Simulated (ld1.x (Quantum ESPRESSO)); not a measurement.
# Pseudopotential generation for dysprosium: PAW, PBEsol, part 2 of 2

Do these settings give a usable potential? It is generated, then checked for transferability, scattering, ghosts and hardness.

ld1.x (Quantum ESPRESSO) 7.5; PBEsol, scalar-relativistic. Earlier steps stand in the parts before.

## (3) Transferability test

File Dy.test.in:

```
 &input
   title='Dy', zed=66., rel=1, dft='PBESOL', iswitch=2,
   config='[Xe] 4f10 5d0 6s1 6p0'
 /
 &test
   file_pseudo='Dy.UPF', nconf=8,
   configts(1)='4f10 5s2 5p6 5d0 6s1 6p0',
   configts(2)='4f10 5s2 5p6 5d0 6s2 6p0',
   configts(3)='4f10 5s2 5p6 5d0 6s0 6p0',
   configts(4)='4f9 5s2 5p6 5d0 6s0 6p0',
   configts(5)='4f9 5s2 5p6 5d1 6s2 6p0',
   configts(6)='4f10 5s2 5p6 5d0 6s1.5 6p0',
   configts(7)='4f10 5s2 5p6 5d0 6s0 6p2',
   configts(8)='4f9 5s2 5p6 5d0 6s2 6p0'
 /
```

Started as:

```bash
$ ld1.x < Dy.test.in > Dy.test.out
```

Dy.test.out, the pseudopotential blocks, each with the warnings that came before it:

```text
     ---------------------- Testing the pseudopotential ----------------------

     Dy
     scalar relativistic calculation

     atomic number is 66.00   valence charge is 20.00
     dft =SLA  PW   PSX  PSC   lsd =0 sic =0 latt =0  beta=0.20 tr2=1.0E-14
     mesh =1265 r(mesh) = 100.51885 xmin = -7.00 dx = 0.01250

     n l     nl             e AE (Ry)        e PS (Ry)    De AE-PS (Ry)
     4 3     4F   1(10.00)       -0.70512       -0.70497       -0.00015
     1 0     5S   1( 2.00)       -4.07707       -4.07707       -0.00000
     2 1     5P   1( 6.00)       -2.34265       -2.34260       -0.00005
     3 2     5D   1( 0.00)       -0.50555       -0.50552       -0.00003
     2 0     6S   1( 1.00)       -0.64934       -0.64935        0.00000
     3 1     6P   1( 0.00)       -0.39595       -0.39596        0.00002

     eps = 7.6E-15  iter = 18

     Etot =  -24306.027396 Ry,  -12153.013698 Ha, -330700.349786 eV
     Etotps =  -768.675091 Ry,    -384.337546 Ha,  -10458.357400 eV

     Ekin =     562.404937 Ry,     281.202468 Ha,    7651.908981 eV
     Encl =   -1087.820389 Ry,    -543.910195 Ha,  -14800.550388 eV
     Ehrt =     274.396946 Ry,     137.198473 Ha,    3733.360648 eV
     Ecxc =    -517.656585 Ry,    -258.828293 Ha,   -7043.076641 eV
     (Ecc =     -85.285524 Ry,     -42.642762 Ha,   -1160.368666 eV)

     ---------------------- End of pseudopotential test ----------------------

     ---------------------- Testing the pseudopotential ----------------------

     Dy
     [...]
     n l     nl             e AE (Ry)        e PS (Ry)    De AE-PS (Ry)
     4 3     4F   1(10.00)       -0.23166       -0.23452        0.00287
     1 0     5S   1( 2.00)       -3.59836       -3.59877        0.00040
     2 1     5P   1( 6.00)       -1.86513       -1.86605        0.00092
     3 2     5D   1( 0.00)       -0.08735       -0.08759        0.00024
     2 0     6S   1( 2.00)       -0.27664       -0.27659       -0.00005
     3 1     6P   1( 0.00)       -0.08383       -0.08358       -0.00025

     eps = 5.8E-15  iter = 28

     Etot =  -24306.486801 Ry,  -12153.243401 Ha, -330706.600317 eV
     Etotps =  -769.134650 Ry,    -384.567325 Ha,  -10464.610024 eV
     dEtot_ae =      -0.459406 Ry
     dEtot_ps =      -0.459559 Ry,   Delta E=       0.000154 Ry

     [...]
     ---------------------- End of pseudopotential test ----------------------

     ---------------------- Testing the pseudopotential ----------------------

     Dy
     [...]
     n l     nl             e AE (Ry)        e PS (Ry)    De AE-PS (Ry)
     4 3     4F   1(10.00)       -1.25710       -1.25127       -0.00583  !
     1 0     5S   1( 2.00)       -4.63593       -4.63460       -0.00133
     2 1     5P   1( 6.00)       -2.89718       -2.89451       -0.00266
     3 2     5D   1( 0.00)       -0.99155       -0.98982       -0.00173
     2 0     6S   1( 0.00)       -1.05342       -1.05347        0.00005
     3 1     6P   1( 0.00)       -0.73338       -0.73286       -0.00053

     eps = 3.7E-15  iter = 30

     Etot =  -24305.178124 Ry,  -12152.589062 Ha, -330688.794851 eV
     Etotps =  -767.825410 Ry,    -383.912705 Ha,  -10446.796897 eV
     dEtot_ae =       0.849272 Ry
     dEtot_ps =       0.849681 Ry,   Delta E=      -0.000409 Ry

     [...]
     ---------------------- End of pseudopotential test ----------------------

     Warning: n=2, l=1 expected 0 nodes, found 1
     Warning: n=3, l=2 expected 0 nodes, found 1
     ---------------------- Testing the pseudopotential ----------------------

     Dy
     [...]
     n l     nl             e AE (Ry)        e PS (Ry)    De AE-PS (Ry)
     4 3     4F   1( 9.00)       -2.55299       -2.60947        0.05647  !
     1 0     5S   1( 2.00)       -5.75938       -5.75810       -0.00128
     2 1     5P   1( 6.00)       -3.94463       -3.93534       -0.00929  !
     3 2     5D   1( 0.00)       -1.82387       -1.97673        0.15285  !
     2 0     6S   1( 0.00)       -1.68383       -1.67568       -0.00815  !
     3 1     6P   1( 0.00)       -1.26940       -1.27982        0.01043  !

     eps = 8.9E-15  iter = 34

     Etot =  -24303.289198 Ry,  -12151.644599 Ha, -330663.094705 eV
     Etotps =  -765.912007 Ry,    -382.956003 Ha,  -10420.763725 eV
     dEtot_ae =       2.738198 Ry
     dEtot_ps =       2.763084 Ry,   Delta E=      -0.024886 Ry

     [...]
     ---------------------- End of pseudopotential test ----------------------

     ---------------------- Testing the pseudopotential ----------------------

     Dy
     [...]
     n l     nl             e AE (Ry)        e PS (Ry)    De AE-PS (Ry)
     4 3     4F   1( 9.00)       -0.67780       -0.76020        0.08239  !
     1 0     5S   1( 2.00)       -3.88476       -3.91311        0.02835  !
     2 1     5P   1( 6.00)       -2.09655       -2.10894        0.01238  !
     3 2     5D   1( 1.00)       -0.17155       -0.16915       -0.00239
     2 0     6S   1( 2.00)       -0.31500       -0.31631        0.00131
     3 1     6P   1( 0.00)       -0.09639       -0.09789        0.00150

     eps = 2.9E-15  iter = 50

     Etot =  -24306.163867 Ry,  -12153.081933 Ha, -330702.206565 eV
     Etotps =  -768.772601 Ry,    -384.386301 Ha,  -10459.684092 eV
     dEtot_ae =      -0.136471 Ry
     dEtot_ps =      -0.097510 Ry,   Delta E=      -0.038961 Ry

     [...]
     ---------------------- End of pseudopotential test ----------------------

     ---------------------- Testing the pseudopotential ----------------------

     Dy
     [...]
     n l     nl             e AE (Ry)        e PS (Ry)    De AE-PS (Ry)
     4 3     4F   1(10.00)       -0.45735       -0.45895        0.00160
     1 0     5S   1( 2.00)       -3.82644       -3.82669        0.00025
     2 1     5P   1( 6.00)       -2.09287       -2.09343        0.00055
     3 2     5D   1( 0.00)       -0.28640       -0.28657        0.00017
     2 0     6S   1( 1.50)       -0.45788       -0.45784       -0.00004
     3 1     6P   1( 0.00)       -0.23408       -0.23393       -0.00015

     eps = 9.0E-15  iter = 26

     Etot =  -24306.303760 Ry,  -12153.151880 Ha, -330704.109908 eV
     Etotps =  -768.951564 Ry,    -384.475782 Ha,  -10462.119012 eV
     dEtot_ae =      -0.276364 Ry
     dEtot_ps =      -0.276473 Ry,   Delta E=       0.000110 Ry

     [...]
     ---------------------- End of pseudopotential test ----------------------

     ---------------------- Testing the pseudopotential ----------------------

     Dy
     [...]
     n l     nl             e AE (Ry)        e PS (Ry)    De AE-PS (Ry)
     4 3     4F   1(10.00)       -0.43411       -0.42447       -0.00964  !
     1 0     5S   1( 2.00)       -3.80874       -3.79994       -0.00880  !
     2 1     5P   1( 6.00)       -2.07268       -2.06094       -0.01175  !
     3 2     5D   1( 0.00)       -0.23108       -0.22229       -0.00878  !
     2 0     6S   1( 0.00)       -0.38217       -0.37997       -0.00220
     3 1     6P   1( 2.00)       -0.16839       -0.16845        0.00007

     eps = 4.1E-16  iter = 33

     Etot =  -24306.080477 Ry,  -12153.040239 Ha, -330701.071997 eV
     Etotps =  -768.729613 Ry,    -384.364807 Ha,  -10459.099210 eV
     dEtot_ae =      -0.053081 Ry
     dEtot_ps =      -0.054522 Ry,   Delta E=       0.001441 Ry

     [...]
     ---------------------- End of pseudopotential test ----------------------

     ---------------------- Testing the pseudopotential ----------------------

     Dy
     [...]
     n l     nl             e AE (Ry)        e PS (Ry)    De AE-PS (Ry)
     4 3     4F   1( 9.00)       -1.32258       -1.35993        0.03736  !
     1 0     5S   1( 2.00)       -4.53128       -4.55177        0.02049  !
     2 1     5P   1( 6.00)       -2.73030       -2.71646       -0.01384  !
     3 2     5D   1( 0.00)       -0.71800       -0.68942       -0.02858  !
     2 0     6S   1( 2.00)       -0.77039       -0.77202        0.00163
     3 1     6P   1( 0.00)       -0.47277       -0.48352        0.01074  !

     eps = 4.7E-16  iter = 44

     Etot =  -24305.731881 Ry,  -12152.865940 Ha, -330696.329097 eV
     Etotps =  -768.353644 Ry,    -384.176822 Ha,  -10453.983886 eV
     dEtot_ae =       0.295515 Ry
     dEtot_ps =       0.321447 Ry,   Delta E=      -0.025932 Ry

     [...]
     ---------------------- End of pseudopotential test ----------------------
```

The tests as a table, with energies relative to 4f10 5s2 5p6 5d0 6s1 6p0. A star marks tests that logged a warning.

```csv
valence configuration,charge,ΔE all-electron (eV),error AE − PS (meV)
4f10 5s2 5p6 5d0 6s2 6p0,0,-6.251,+2.1
4f10 5s2 5p6 5d0 6s0 6p0,+2,11.555,-5.6
4f9 5s2 5p6 5d0 6s0 6p0 *,+3,37.255,-339
4f9 5s2 5p6 5d1 6s2 6p0,0,-1.857,-530
4f10 5s2 5p6 5d0 6s1.5 6p0,+0.5,-3.760,+1.5
4f10 5s2 5p6 5d0 6s0 6p2,0,-0.722,+20
4f9 5s2 5p6 5d0 6s2 6p0,+1,4.021,-353
```

## (4) Does it scatter like the atom?

Taken from the files of the generation run. The phase is arctan(r·u′/u) with u = r·R, unwrapped, with energies in Ry. A pole is an energy at which the radial function vanishes at the test radius. The pseudo phase is shifted by a multiple of π to meet the all-electron one at the reference energy. Levels narrower than the energy grid can be missing from the poles. Left out: s, p, where the overlap operator is not positive , so their phases aren't trusted. The last column is the largest difference on the grid between −1 and +1 Ry.

| channel | radius (bohr) | reference (Ry) | poles AE | poles PS | window around the reference with phases within 0.05 rad (Ry) | largest difference near zero (rad) |
| --- | --- | --- | --- | --- | --- | --- |
| d | 3.09 | -0.51 | 0.10, 4.85 | 0.10, 3.73 | below 3.3 | 0.003 |
| f | 3.09 | -0.71 | -0.68, 2.72 | -0.68, 2.72 | the whole range | 0.000 |

Phases (rad) along the scan:

| E (Ry) | d AE | d PS | f AE | f PS |
| --- | --- | --- | --- | --- |
| -6.00 | 1.433 | 1.432 | 1.441 | 1.441 |
| -5.48 | 1.425 | 1.425 | 1.435 | 1.435 |
| -4.96 | 1.417 | 1.416 | 1.429 | 1.429 |
| -4.44 | 1.407 | 1.406 | 1.421 | 1.421 |
| -3.92 | 1.394 | 1.394 | 1.412 | 1.412 |
| -3.40 | 1.378 | 1.378 | 1.401 | 1.401 |
| -2.88 | 1.357 | 1.356 | 1.388 | 1.388 |
| -2.36 | 1.326 | 1.325 | 1.370 | 1.370 |
| -1.84 | 1.274 | 1.273 | 1.346 | 1.346 |
| -1.32 | 1.162 | 1.160 | 1.309 | 1.309 |
| -0.80 | 0.654 | 0.651 | 1.155 | 1.155 |
| -0.28 | -1.296 | -1.296 | -1.908 | -1.908 |
| 0.24 | -1.619 | -1.621 | -2.080 | -2.080 |
| 0.76 | -1.758 | -1.760 | -2.614 | -2.614 |
| 1.28 | -1.923 | -1.926 | -3.991 | -3.991 |
| 1.80 | -2.362 | -2.362 | -4.481 | -4.481 |
| 2.32 | -3.777 | -3.794 | -4.641 | -4.641 |
| 2.84 | -4.375 | -4.406 | -4.731 | -4.731 |
| 3.36 | -4.546 | -4.600 | -4.805 | -4.805 |
| 3.88 | -4.627 | -4.780 | -4.897 | -4.897 |
| 4.40 | -4.678 | -7.397 | -5.077 | -5.077 |
| 4.92 | -4.717 | -7.729 | -5.860 | -5.860 |

## (5) Cutoff and ghost test in a Bessel basis

This step uses the generator's waves and projectors in a separate script. Basis: spherical Bessel functions vanishing at 20 bohr, q² up to the cutoff; potential fixed at the reference.

No cutoffs are read. The overlap operator is not positive in s, p (lowest eigenvalue -1.042), so the test is not defined there. The ghost test is not conclusive.

## (6) Outcome

The summary covers parts 1 to 2.

```
                                                quantity                                  value
                                                 cutoffs                         not determined
                                            bound ghosts                         not determined
                            largest test error (AE − PS)  -530 meV, for 4f9 5s2 5p6 5d1 6s2 6p0
largest phase difference near zero energy, channels read                              0.003 rad
         lowest eigenvalue of the overlap (Bessel basis)                             -1.042 (s)
```

**Reading.** The overlap operator is not positive definite in s, p, so a plane-wave run would break down once the basis is large enough. The worst unpolarised test, 4f9 5s2 5p6 5d1 6s2 6p0, is off by 530 meV on 1.9 eV; by total energies transferability rates as poor. No cutoffs are read. Ghosts could not be judged. Near zero energy the phases of the channels with partial waves that could be evaluated agree within 0.003 rad.

Run time: the run behind this needed 3.9 s (wall time) on one thread of Arm Neoverse V1. The machine was shared, so the time is rough.
